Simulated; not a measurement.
# NbOs3Au: one candidate structure, part 2 of 2

Where does NbOs3Au go from the start given, tetragonal perovskite type (P4mm, No. 99)?

DFT PBE, scalar-relativistic, plane waves, PAW.

## Step 4: Full relaxation

input.yaml

```yaml
crystal:
  lattice:
    - [3.9317302165, 0.0, 0.0]
    - [0.0, 3.9317302165, 0.0]
    - [0.0, 0.0, 6.1063131583]
  atoms:
    - { symbol: Nb, position: [0.0, 0.0, 0.0304531683] }
    - { symbol: Os, position: [0.5, 0.5, 0.0822567044] }
    - { symbol: Os, position: [0.0, 0.5, 0.3389158622] }
    - { symbol: Os, position: [0.5, 0.0, 0.3389158622] }
    - { symbol: Au, position: [0.5, 0.5, 0.6694584029] }
basis:
  ecutwfc: 420
kpoints:
  mp_grid: { grid: [10, 10, 6] }
hamiltonian:
  xc: pbe
scf:
  occupations: { method: gaussian, width: 0.1 }
output:
  forces: true
  stress: true
  eigenvalues: true
relax:
  adjacent_minimum: "off"
  f_tol: 0.01
  max_steps: 80
  cell: { stress_tol: 0.05 }
```

Run with:

```bash
> dft run input.yaml --threads 1 --pin off --max-ram 2560MiB --backend cpu --events-out ev --progress --plain --runs-dir out
```

Output:

```text
Warning: RAYON_NUM_THREADS=1 ignored (pool sized by the plan → 1); use --threads N
Engine: dft, aarch64-unknown-linux-gnu
Pseudopotentials: kind: paw
Pseudopotential: Nb, paw, valence charge 13, recommended cutoff 420 eV (normal), Nb.paw
Pseudopotential: Os, paw, valence charge 16, recommended cutoff 420 eV (normal), Os.paw
Pseudopotential: Au, paw, valence charge 19, recommended cutoff 420 eV (normal), Au.paw
Functional definition: PBE
  parameter kappa = 0.804
  parameter beta = 0.06672455060314922
  exchange = pbe_x(kappa = kappa, mu = beta*pi^2/3)
  correlation = pbe_c(beta = beta)
Crystal: 5 atoms, lattice volume = 94.394 Å³
Basis set: ecut = 420 eV, 1837 PW (Γ), exchange–correlation on 54×54×90 points (8 copies of the dense FFT grid, shifted against one another)
Bands: 48, of which v1, the nominal top of the filled ones, is band 40 counted from 1 (39 counted from 0)
Symmetry: 8 space group operations
Space group: P4mm (ITA 99), of the structure as read, at distance tolerance 4.6e-5 Å
k-points: 84 of 600 (time reversal used)
Non-local potential: Nb, projectors of the file, l = 0: 3, l = 1: 2, l = 2: 2, l = 3: 1
Non-local potential: Os, projectors of the file, l = 0: 3, l = 1: 2, l = 2: 2, l = 3: 1
Non-local potential: Au, projectors of the file, l = 0: 3, l = 1: 2, l = 2: 2, l = 3: 1
PAW form: soft (Blöchl's): semilocal exchange-correlation on the pseudo side does not see the compensation charge
PAW one-centre angular grid: Nb, 590 points (default); XC on 64 Gauss nodes
PAW one-centre angular grid: Os, 590 points (default); XC on 64 Gauss nodes
PAW one-centre angular grid: Au, 590 points (default); XC on 64 Gauss nodes
Initial density: superposition of atomic densities (neutral atoms: chi_scale 0, normalization atom), corrected by the library's trained network
Initial wavefunctions: pseudopotential atomic-orbital guess
Functional: x = pbe(κ = 0.804, μ = 0.2195149727645171), c = pbe(β = 0.06672455060314922)
SCF iter   1: F=—  HF=-51852.241822 eV  |F-HF|=—  |Δ(HF+E_count)|=         —  Δρ=1.35e-2  dr2=2.67e-1  ethr=1.77e-3  ⟨swp⟩=5.1  Hψ=13754  notcnv=0
preconditioner: auto → LDOS  [metal: Δε(μ)=0.012 eV  Ē_g=5.372 eV  σ=0.100 eV  W_gap=0.07  n_scr=36 (ndim 8)  ℏωp=24.2 eV  f_vac=0.023  D(μ)=4.92/eV (n_scr^D=44)  β→1.0]
SCF iter   2: F=—  HF=-51852.227198 eV  |F-HF|=—  |Δ(HF+E_count)|=   1.46e-2  Δρ=4.20e-3  dr2=2.56e-2  ethr=3.34e-4  ⟨swp⟩=1.9  Hψ=4922  notcnv=0  defer=40
SCF iter   3: F=—  HF=-51852.224270 eV  |F-HF|=—  |Δ(HF+E_count)|=   2.93e-3  Δρ=1.58e-3  dr2=4.29e-3  ethr=3.20e-5  ⟨swp⟩=2.0  Hψ=5806  notcnv=0  defer=40
SCF iter   4: F=—  HF=-51852.223692 eV  |F-HF|=—  |Δ(HF+E_count)|=   5.78e-4  Δρ=3.73e-4  dr2=2.48e-4  ethr=5.36e-6  ⟨swp⟩=2.0  Hψ=5390  notcnv=0  defer=40
SCF iter   5: F=—  HF=-51852.223662 eV  |F-HF|=—  |Δ(HF+E_count)|=   3.02e-5  Δρ=1.00e-4  dr2=1.25e-5  ethr=3.11e-7  ⟨swp⟩=2.0  Hψ=5540  notcnv=0  defer=40
SCF iter   6: F=—  HF=-51852.223694 eV  |F-HF|=—  |Δ(HF+E_count)|=   3.22e-5  Δρ=3.20e-5  dr2=1.38e-6  ethr=1.56e-8  ⟨swp⟩=2.0  Hψ=5903  notcnv=0  defer=27
SCF iter   7: F=-51852.223694 eV  HF=-51852.223694 eV  |F-HF|=1.62e-8  |Δ(HF+E_count)|=   4.36e-8  Δρ=8.55e-6  dr2=4.94e-8  ethr=1.25e-10  ⟨swp⟩=7.6  Hψ=18642  notcnv=0
SCF 1 converged in 7 iterations: F = -51852.223694 eV  dr2 = 4.94e-8
relax step   1: F+E_penalty+E_count = -51852.22369402 eV  Δ(F+E_penalty+E_count) = +0.000e0 eV  max|allowed force component| = 1.826e-1 eV/Å  Δτ_max = 0.0000 Å  P = +0.027 GPa  Ω = 94.394 Å³  (7 SCF iters, dr2 threshold 1.00e-7 eV, accepted)
Crystal: 5 atoms, lattice volume = 93.585 Å³
Basis set: ecut = 420 eV, 1821 PW (Γ), exchange–correlation on 54×54×90 points (8 copies of the dense FFT grid, shifted against one another)
Initial density: handed on by an earlier stage of this run
Initial wavefunctions: those handed on with the density
iter 1 solved again at ethr=2.21e-5 eV; its pass at ethr=3.10e-3 eV (dr2=1.77e-2 eV) is discarded
SCF iter   1: F=—  HF=-51852.226365 eV  |F-HF|=—  |Δ(HF+E_count)|=         —  Δρ=4.58e-3  dr2=1.67e-2  ethr=2.21e-5  ⟨swp⟩=1.7  Hψ=17347  notcnv=0
preconditioner: auto → LDOS  [metal: Δε(μ)=0.003 eV  Ē_g=5.371 eV  σ=0.100 eV  W_gap=0.01  n_scr=36 (ndim 8)  ℏωp=24.3 eV  f_vac=0.016  D(μ)=4.90/eV (n_scr^D=44)  β→1.0]
SCF iter   2: F=—  HF=-51852.225581 eV  |F-HF|=—  |Δ(HF+E_count)|=   7.84e-4  Δρ=2.69e-3  dr2=1.03e-2  ethr=2.09e-5  ⟨swp⟩=2.0  Hψ=7065  notcnv=0
SCF iter   3: F=—  HF=-51852.222836 eV  |F-HF|=—  |Δ(HF+E_count)|=   2.74e-3  Δρ=6.27e-4  dr2=5.00e-4  ethr=1.29e-5  ⟨swp⟩=2.0  Hψ=7063  notcnv=0
SCF iter   4: F=—  HF=-51852.222774 eV  |F-HF|=—  |Δ(HF+E_count)|=   6.23e-5  Δρ=1.31e-4  dr2=2.33e-5  ethr=6.25e-7  ⟨swp⟩=2.1  Hψ=5781  notcnv=0
SCF iter   5: F=—  HF=-51852.222771 eV  |F-HF|=—  |Δ(HF+E_count)|=   2.72e-6  Δρ=3.49e-5  dr2=9.54e-7  ethr=2.92e-8  ⟨swp⟩=2.0  Hψ=5798  notcnv=0
SCF iter   6: F=-51852.222772 eV  HF=-51852.222772 eV  |F-HF|=5.54e-8  |Δ(HF+E_count)|=   4.68e-7  Δρ=9.67e-6  dr2=1.36e-7  ethr=6.25e-10  ⟨swp⟩=5.5  Hψ=15113  notcnv=0
SCF 2 converged in 6 iterations: F = -51852.222772 eV  dr2 = 1.36e-7
relax step   2: F+E_penalty+E_count = -51852.22277177 eV  Δ(F+E_penalty+E_count) = +9.223e-4 eV  max|allowed force component| = 3.552e-1 eV/Å  Δτ_max = 0.0319 Å  P = -0.024 GPa  Ω = 93.585 Å³  energy of the carried Pulay correction = +2.836e-4 eV  (6 SCF iters, dr2 threshold 5.00e-7 eV, rejected (line search))
Crystal: 5 atoms, lattice volume = 93.941 Å³
iter 1 solved again at ethr=6.41e-6 eV; its pass at ethr=3.10e-3 eV (dr2=5.13e-3 eV) is discarded
SCF iter   1: F=—  HF=-51852.230878 eV  |F-HF|=—  |Δ(HF+E_count)|=         —  Δρ=2.39e-3  dr2=5.17e-3  ethr=6.41e-6  ⟨swp⟩=2.1  Hψ=18654  notcnv=0
preconditioner: auto → LDOS  [metal: Δε(μ)=0.036 eV  Ē_g=5.387 eV  σ=0.100 eV  W_gap=0.20  n_scr=36 (ndim 8)  ℏωp=24.2 eV  f_vac=0.019  D(μ)=4.95/eV (n_scr^D=44)  β→1.0]
SCF iter   2: F=—  HF=-51852.230475 eV  |F-HF|=—  |Δ(HF+E_count)|=   4.03e-4  Δρ=1.32e-3  dr2=2.58e-3  ethr=6.41e-6  ⟨swp⟩=2.0  Hψ=7061  notcnv=0
SCF iter   3: F=—  HF=-51852.229777 eV  |F-HF|=—  |Δ(HF+E_count)|=   6.97e-4  Δρ=3.60e-4  dr2=1.77e-4  ethr=3.23e-6  ⟨swp⟩=2.0  Hψ=7060  notcnv=0
SCF iter   4: F=—  HF=-51852.229735 eV  |F-HF|=—  |Δ(HF+E_count)|=   4.26e-5  Δρ=7.14e-5  dr2=9.89e-6  ethr=2.22e-7  ⟨swp⟩=2.0  Hψ=5691  notcnv=0
SCF iter   5: F=—  HF=-51852.229776 eV  |F-HF|=—  |Δ(HF+E_count)|=   4.10e-5  Δρ=1.98e-5  dr2=4.02e-7  ethr=1.24e-8  ⟨swp⟩=2.0  Hψ=5665  notcnv=0
SCF iter   6: F=—  HF=-51852.229778 eV  |F-HF|=—  |Δ(HF+E_count)|=   2.52e-6  Δρ=6.44e-6  dr2=7.83e-8  ethr=5.02e-10  ⟨swp⟩=2.0  Hψ=6193  notcnv=0
SCF iter   7: F=—  HF=-51852.229778 eV  |F-HF|=—  |Δ(HF+E_count)|=  8.95e-10  Δρ=2.13e-6  dr2=3.92e-9  ethr=9.79e-11  ⟨swp⟩=2.0  Hψ=5698  notcnv=0
SCF iter   8: F=—  HF=-51852.229778 eV  |F-HF|=—  |Δ(HF+E_count)|=   1.06e-9  Δρ=5.60e-7  dr2=2.41e-10  ethr=4.90e-12  ⟨swp⟩=2.0  Hψ=5764  notcnv=0
SCF iter   9: F=-51852.229778 eV  HF=-51852.229778 eV  |F-HF|=0.00e0  |Δ(HF+E_count)|=  1.24e-10  Δρ=1.60e-7  dr2=1.66e-11  ethr=1.00e-12  ⟨swp⟩=5.0  Hψ=14401  notcnv=0
SCF 3 converged in 9 iterations: F = -51852.229778 eV  dr2 = 1.66e-11
relax step   3: F+E_penalty+E_count = -51852.22977834 eV  Δ(F+E_penalty+E_count) = -6.084e-3 eV  max|allowed force component| = 1.794e-2 eV/Å  Δτ_max = 0.0230 Å  P = -0.120 GPa  Ω = 93.941 Å³  energy of the carried Pulay correction = +1.586e-4 eV  (9 SCF iters, accepted)
Crystal: 5 atoms, lattice volume = 93.796 Å³
iter 1 solved again at ethr=2.01e-7 eV; its pass at ethr=3.10e-3 eV (dr2=1.61e-4 eV) is discarded
SCF iter   1: F=—  HF=-51852.229950 eV  |F-HF|=—  |Δ(HF+E_count)|=         —  Δρ=4.31e-4  dr2=1.66e-4  ethr=2.01e-7  ⟨swp⟩=2.4  Hψ=15670  notcnv=0
preconditioner: auto → LDOS  [metal: Δε(μ)=0.038 eV  Ē_g=5.382 eV  σ=0.100 eV  W_gap=0.21  n_scr=36 (ndim 8)  ℏωp=24.2 eV  f_vac=0.018  D(μ)=4.94/eV (n_scr^D=44)  β→1.0]
SCF iter   2: F=—  HF=-51852.229951 eV  |F-HF|=—  |Δ(HF+E_count)|=   1.20e-6  Δρ=2.39e-4  dr2=7.45e-5  ethr=2.01e-7  ⟨swp⟩=2.0  Hψ=6870  notcnv=0
SCF iter   3: F=—  HF=-51852.229977 eV  |F-HF|=—  |Δ(HF+E_count)|=   2.59e-5  Δρ=6.03e-5  dr2=4.80e-6  ethr=9.32e-8  ⟨swp⟩=2.0  Hψ=6982  notcnv=0
SCF iter   4: F=—  HF=-51852.229971 eV  |F-HF|=—  |Δ(HF+E_count)|=   6.27e-6  Δρ=1.38e-5  dr2=1.96e-7  ethr=6.00e-9  ⟨swp⟩=2.0  Hψ=5714  notcnv=0
SCF iter   5: F=-51852.229971 eV  HF=-51852.229971 eV  |F-HF|=2.68e-9  |Δ(HF+E_count)|=   1.59e-8  Δρ=3.65e-6  dr2=1.20e-8  ethr=6.59e-11  ⟨swp⟩=5.1  Hψ=14106  notcnv=0
SCF 4 converged in 5 iterations: F = -51852.229971 eV  dr2 = 1.20e-8
relax step   4: F+E_penalty+E_count = -51852.22997093 eV  Δ(F+E_penalty+E_count) = -1.926e-4 eV  max|allowed force component| = 1.900e-2 eV/Å  Δτ_max = 0.0043 Å  P = +0.064 GPa  Ω = 93.796 Å³  energy of the carried Pulay correction = +2.095e-4 eV  (5 SCF iters, dr2 threshold 5.27e-8 eV, accepted)
Crystal: 5 atoms, lattice volume = 93.744 Å³
iter 1 solved again at ethr=6.33e-7 eV; its pass at ethr=3.10e-3 eV (dr2=5.07e-4 eV) is discarded
SCF iter   1: F=—  HF=-51852.230111 eV  |F-HF|=—  |Δ(HF+E_count)|=         —  Δρ=6.27e-4  dr2=5.01e-4  ethr=6.33e-7  ⟨swp⟩=2.2  Hψ=13744  notcnv=0
preconditioner: auto → LDOS  [metal: Δε(μ)=0.042 eV  Ē_g=5.381 eV  σ=0.100 eV  W_gap=0.23  n_scr=36 (ndim 8)  ℏωp=24.3 eV  f_vac=0.018  D(μ)=4.96/eV (n_scr^D=44)  β→1.0]
SCF iter   2: F=—  HF=-51852.230084 eV  |F-HF|=—  |Δ(HF+E_count)|=   2.78e-5  Δρ=3.37e-4  dr2=1.90e-4  ethr=6.27e-7  ⟨swp⟩=2.0  Hψ=5974  notcnv=0
SCF iter   3: F=—  HF=-51852.230031 eV  |F-HF|=—  |Δ(HF+E_count)|=   5.24e-5  Δρ=9.75e-5  dr2=2.16e-5  ethr=2.38e-7  ⟨swp⟩=2.0  Hψ=5996  notcnv=0
SCF iter   4: F=—  HF=-51852.230078 eV  |F-HF|=—  |Δ(HF+E_count)|=   4.66e-5  Δρ=2.68e-5  dr2=1.36e-6  ethr=2.70e-8  ⟨swp⟩=2.0  Hψ=5697  notcnv=0
SCF iter   5: F=—  HF=-51852.230078 eV  |F-HF|=—  |Δ(HF+E_count)|=   2.06e-7  Δρ=6.60e-6  dr2=9.16e-8  ethr=1.70e-9  ⟨swp⟩=2.0  Hψ=5740  notcnv=0
SCF iter   6: F=-51852.230078 eV  HF=-51852.230078 eV  |F-HF|=1.97e-9  |Δ(HF+E_count)|=   6.39e-9  Δρ=2.08e-6  dr2=4.53e-9  ethr=5.40e-11  ⟨swp⟩=4.7  Hψ=13765  notcnv=0
SCF 5 converged in 6 iterations: F = -51852.230078 eV  dr2 = 4.53e-9
relax step   5: F+E_penalty+E_count = -51852.23007763 eV  Δ(F+E_penalty+E_count) = -1.067e-4 eV  max|allowed force component| = 1.384e-2 eV/Å  Δτ_max = 0.0058 Å  P = +0.011 GPa  Ω = 93.744 Å³  energy of the carried Pulay correction = +2.277e-4 eV  (6 SCF iters, dr2 threshold 4.32e-8 eV, accepted)
Crystal: 5 atoms, lattice volume = 93.727 Å³
iter 1 solved again at ethr=1.15e-7 eV; its pass at ethr=3.10e-3 eV (dr2=9.23e-5 eV) is discarded
SCF iter   1: F=—  HF=-51852.230065 eV  |F-HF|=—  |Δ(HF+E_count)|=         —  Δρ=1.94e-4  dr2=8.54e-5  ethr=1.15e-7  ⟨swp⟩=2.8  Hψ=15359  notcnv=0
preconditioner: auto → LDOS  [metal: Δε(μ)=0.042 eV  Ē_g=5.379 eV  σ=0.100 eV  W_gap=0.24  n_scr=36 (ndim 8)  ℏωp=24.3 eV  f_vac=0.018  D(μ)=4.97/eV (n_scr^D=44)  β→1.0]
SCF iter   2: F=—  HF=-51852.230108 eV  |F-HF|=—  |Δ(HF+E_count)|=   4.29e-5  Δρ=8.78e-5  dr2=1.27e-5  ethr=1.07e-7  ⟨swp⟩=2.0  Hψ=5886  notcnv=0
SCF iter   3: F=—  HF=-51852.230102 eV  |F-HF|=—  |Δ(HF+E_count)|=   6.51e-6  Δρ=4.10e-5  dr2=4.19e-6  ethr=1.59e-8  ⟨swp⟩=2.0  Hψ=6482  notcnv=0
SCF iter   4: F=—  HF=-51852.230101 eV  |F-HF|=—  |Δ(HF+E_count)|=   9.78e-7  Δρ=1.24e-5  dr2=4.27e-7  ethr=5.24e-9  ⟨swp⟩=2.0  Hψ=5661  notcnv=0
SCF iter   5: F=—  HF=-51852.230101 eV  |F-HF|=—  |Δ(HF+E_count)|=   8.83e-8  Δρ=2.81e-6  dr2=2.22e-8  ethr=5.34e-10  ⟨swp⟩=2.0  Hψ=5510  notcnv=0
SCF iter   6: F=-51852.230101 eV  HF=-51852.230101 eV  |F-HF|=4.15e-10  |Δ(HF+E_count)|=   3.99e-9  Δρ=6.50e-7  dr2=6.77e-10  ethr=1.69e-11  ⟨swp⟩=4.1  Hψ=12859  notcnv=0
SCF 6 converged in 6 iterations: F = -51852.230101 eV  dr2 = 6.77e-10
relax step   6: F+E_penalty+E_count = -51852.23010072 eV  Δ(F+E_penalty+E_count) = -2.309e-5 eV  max|allowed force component| = 1.522e-3 eV/Å  Δτ_max = 0.0010 Å  P = +0.007 GPa  Ω = 93.727 Å³  energy of the carried Pulay correction = +2.335e-4 eV  (6 SCF iters, dr2 threshold 1.35e-8 eV, accepted)
Initial wavefunctions: pseudopotential atomic-orbital guess (no wavefunctions were taken with the density)
iter 1 solved again at ethr=1.86e-7 eV; its pass at ethr=3.10e-3 eV (dr2=1.49e-4 eV) is discarded
SCF iter   1: F=—  HF=-51852.229793 eV  |F-HF|=—  |Δ(HF+E_count)|=         —  Δρ=2.09e-5  dr2=6.52e-8  ethr=1.86e-7  ⟨swp⟩=4.0  Hψ=23904  notcnv=0
eigensolver tolerance schedule: the retry pair's looser diagonalisation over-reported the residual by 2282.49 of it (diagonalisation noise at 0.16 of the residual, at the tolerance the schedule requests for it); recorded, not acted on — ethr = c·dr2/N_el stays at c = 1.0e-1
preconditioner: auto → LDOS  [metal: Δε(μ)=0.042 eV  Ē_g=5.379 eV  σ=0.100 eV  W_gap=0.23  n_scr=36 (ndim 8)  ℏωp=24.3 eV  f_vac=0.018  D(μ)=4.97/eV (n_scr^D=44)  β→1.0]
SCF iter   2: F=—  HF=-51852.229846 eV  |F-HF|=—  |Δ(HF+E_count)|=   5.23e-5  Δρ=3.24e-6  dr2=6.50e-9  ethr=8.15e-11  ⟨swp⟩=3.0  Hψ=8175  notcnv=0
SCF iter   3: F=—  HF=-51852.229846 eV  |F-HF|=—  |Δ(HF+E_count)|=   1.78e-9  Δρ=1.12e-6  dr2=1.88e-9  ethr=8.13e-12  ⟨swp⟩=2.0  Hψ=7407  notcnv=0
SCF iter   4: F=-51852.229846 eV  HF=-51852.229846 eV  |F-HF|=1.46e-11  |Δ(HF+E_count)|=  4.95e-10  Δρ=2.10e-7  dr2=3.98e-11  ethr=1.00e-12  ⟨swp⟩=4.0  Hψ=17886  notcnv=0
SCF 7 converged in 4 iterations: F = -51852.229846 eV  dr2 = 3.98e-11
relax step   7: F+E_penalty+E_count = -51852.22984578 eV  Δ(F+E_penalty+E_count) = +2.549e-4 eV  max|allowed force component| = 1.500e-3 eV/Å  Δτ_max = 0.0000 Å  P = +0.009 GPa  Ω = 93.727 Å³  stress off target by 9.62e-3 GPa  SCF on the basis re-selected at this cell (its energy is not comparable with the rows above)  (4 SCF iters)
basis re-selected at this cell: Δ(F+E_penalty+E_count) = +2.549e-4 eV, ΔP = +0.002 GPa vs the last step (what re-selecting the basis moved, of the pressure what is left beyond the Pulay correction that the steps carried, after the strain that the cell walked since its last selection, with what the two solves' SCF thresholds leave and, on support functions, any second-order correction that the steps lacked; it is no measure of the basis error at this ecutwfc). This SCF's stress stands 9.62e-3 GPa from its target on what of the cell is left free (relax.cell.stress_tol is 5.00e-2 GPa) and its largest allowed force component is 1.50e-3 eV/Å (relax.f_tol is 1.00e-2 eV/Å): within both
SCF converged after 4 iterations
Free energy (F): -51852.229846 eV
Harris-Foulkes:  -51852.229846 eV  (|F-HF|=1.46e-11)
Internal energy: -51852.204980 eV  (E = F + TS)
E sigma→0 (E₀):  -51852.217413 eV
Entropy (-TS):   -0.024866 eV (-4.973 meV/atom)
Fermi energy:    18.046226 eV
--- Per-component energies (eV) ---
  E_band       = -882.981036
  E_kinetic    = 2682.372742
  E_local      = -7289.879109  (includes V_loc(G=0)·N_el)
  E_nonlocal   = 186.874031
  E_hartree    = 2985.285437
  E_xc         = -1201.103420
  E_vxc        = -1336.761128  (∫ρ·V_xc dr)
  E_paw        = -39814.300592  (= ΣΔE_a)
  E_vpaw       = -1096.159336  (= ΣTr[D̂ρ^β])
  E_aug_tail   = 0.001207  (compensation charges beyond the density's cutoff)
  E_ewald      = -9401.455275
  E_smearing   = -0.024866  (= −TS)
  E_closure    = -0.000000  (closes the sum)
  Σ components = -51852.229846   (vs F -51852.229846, Δ=0.00e0)
--- Forces (eV/Å), atoms counted from 1 ---
  atom   1  Nb     0.00000000     0.00000000    -0.00131946
  atom   2  Os    -0.00000000     0.00000000     0.00149942
  atom   3  Os    -0.00000000     0.00000000    -0.00006607
  atom   4  Os     0.00000000     0.00000000    -0.00006607
  atom   5  Au    -0.00000000     0.00000000    -0.00005205
  max |Σ_I F_I| component: 4.21e-6 eV/Å
--- Stress (GPa, compression-positive) ---
        0.009621      -0.000000      -0.000000
       -0.000000       0.009621      -0.000000
       -0.000000      -0.000000       0.008406
  P = ⅓ Tr σ = 0.0092 GPa (0.092 kbar)
--- Band table (eV; the first three rows and the last of 84) ---
  k-point 0: bands = ["-87.8248", "-68.0318", "-67.8693", "-67.8502", "-39.4494", "-39.1132", "-39.1132", "-37.0827", "-27.8136", "-27.8136", "-27.7996", "-27.3322", "-27.2350", "-27.2139", "-27.2139", "-27.0263", "-27.0263", "-13.2539", "-13.0847", "-13.0847", "9.0245", "11.4612", "12.2877", "12.3679", "12.6059", "12.9494", "12.9494", "13.4186", "13.4186", "13.7565", "13.9715", "14.4281", "14.7200", "15.7033", "16.6463", "16.6463", "17.1454", "18.5810", "19.3673", "19.3673", "19.3680", "19.6498", "20.2845", "20.4180", "20.4180", "21.1004", "21.1055", "21.5494"]
  k-point 1: bands = ["-87.8248", "-68.0318", "-67.8693", "-67.8502", "-39.4494", "-39.1132", "-39.1132", "-37.0827", "-27.8137", "-27.8137", "-27.7986", "-27.3322", "-27.2363", "-27.2139", "-27.2139", "-27.0262", "-27.0262", "-13.2540", "-13.0847", "-13.0847", "9.1672", "11.5478", "12.3573", "12.3871", "12.5613", "12.6797", "12.6797", "13.5379", "13.8140", "13.8140", "13.8581", "14.1813", "14.3473", "15.7735", "16.6563", "16.6563", "17.6545", "18.5836", "18.8236", "18.8236", "19.4179", "19.6934", "20.3611", "20.3611", "20.5330", "21.0908", "21.1056", "22.1987"]
  k-point 2: bands = ["-87.8248", "-68.0318", "-67.8693", "-67.8502", "-39.4494", "-39.1132", "-39.1132", "-37.0827", "-27.8139", "-27.8139", "-27.7965", "-27.3322", "-27.2388", "-27.2138", "-27.2138", "-27.0261", "-27.0261", "-13.2542", "-13.0847", "-13.0847", "9.5280", "11.6891", "12.4020", "12.4172", "12.4172", "12.4278", "12.5346", "13.1462", "13.4308", "13.5963", "14.2011", "14.3851", "14.3851", "15.8960", "16.6625", "16.6625", "18.0105", "18.0105", "18.2720", "18.5888", "19.5142", "19.6927", "20.2587", "20.2587", "21.0716", "21.1056", "21.3116", "22.3790"]
  k-point 83: bands = ["-87.8247", "-68.0036", "-67.8737", "-67.8737", "-39.4493", "-39.1147", "-39.1147", "-37.0798", "-28.0806", "-27.7271", "-27.7271", "-27.4375", "-27.1987", "-27.1839", "-27.0950", "-27.0950", "-26.9574", "-13.2443", "-13.1135", "-13.1135", "11.5487", "11.9470", "11.9470", "12.5818", "13.0575", "13.0575", "13.4235", "14.0527", "14.0830", "14.9993", "15.4455", "15.5117", "15.5117", "15.8537", "15.8830", "15.8830", "16.5584", "17.4744", "17.5684", "17.9024", "18.1545", "18.1545", "19.4169", "19.4169", "20.2278", "20.5460", "20.5460", "20.6897"]
--- Relaxed structure (6 steps of the walk, 5 accepted, 1 SCFs on fresh bases) ---
  F+E_penalty+E_count = -51852.22984578 eV   max|allowed force component| = 1.500e-3 eV/Å   (the final SCF, on the basis selected at the relaxed cell)
  cell:  # Å, volume = 93.7271 Å³
    - [3.9284931976240127, 0.0, 4.723098882862047e-32]
    - [0.0, 3.9284931976240127, 0.0]
    - [7.33537635297021e-32, 0.0, 6.073135991280555]
  atoms:
    - { symbol: Nb, position: [4.663303955500804e-33, 0.0, 0.024872095167952347] }
    - { symbol: Os, position: [0.5, 0.5, 0.08329415705953219] }
    - { symbol: Os, position: [-1.4597317003563421e-33, 0.5, 0.34125256569673007] }
    - { symbol: Os, position: [0.5, 0.0, 0.34125256569673007] }
    - { symbol: Au, position: [0.5, 0.5, 0.6693286163790554] }
```

It took 5.7 min on 1 thread of Arm Neoverse V1, shared host; peak memory 0.55 GiB.

Step by step:

```csv
step,E - E(step 1) (eV/cell),largest force component (eV/Å),pressure (GPa),volume (Å³)
1,0.0000,0.1826,0.03,94.39
2,0.0009,0.3552,-0.02,93.58
3,-0.0061,0.0179,-0.12,93.94
4,-0.0063,0.0190,0.06,93.80
5,-0.0064,0.0138,0.01,93.74
6,-0.0064,0.0015,0.01,93.73
7,-0.0062,0.0015,0.01,93.73
```

Step 1 is the start. Step 7 repeats the geometry before it on a plane-wave basis chosen anew for that cell, so its energy need not be comparable with the rows above. Step 2 was tried and not accepted.

|  | before | after | change |
| --- | --- | --- | --- |
| a (Å) | 3.932 | 3.928 | -0.1 % |
| b (Å) | 3.932 | 3.928 | -0.1 % |
| c (Å) | 6.106 | 6.073 | -0.5 % |
| volume (Å³/atom) | 18.88 | 18.75 | -0.7 % |
| shortest distance (Å) | 2.514 | 2.512 | -0.1 % |
| space group (0.01 Å) | P4mm | P4mm | same |

The run keeps the 8 symmetry operations of the start, so it could not have lowered the symmetry.

## Step 5: Results

This closing draws on all 2 parts. Changes of volume or cell count from the first structure of part 1.

Formation energies count from the elements, computed with the same settings in runs not shown here.

| quantity | value |
| --- | --- |
| cell | a = 3.928 Å, b = 3.928 Å, c = 6.073 Å, α = 90.00°, β = 90.00°, γ = 90.00° |
| space group | P4mm (No. 99) |
| volume | 18.75 Å³/atom |
| gap on the mesh | none (metal) |
| formation energy from the elements | +0.607 eV/atom |

**Reading.** The space group stayed P4mm, and from the first guess the volume went from 12.76 to 18.75 Å³/atom. The formation energy of +0.61 eV/atom is positive, so the elements lie lower than this structure; another structure of the compound can lie lower. Spin-orbit coupling is left out for Au, Os. Where forces pass 15 eV/Å atoms stand far too close, the PAW spheres overlap strongly and those numbers are rough.
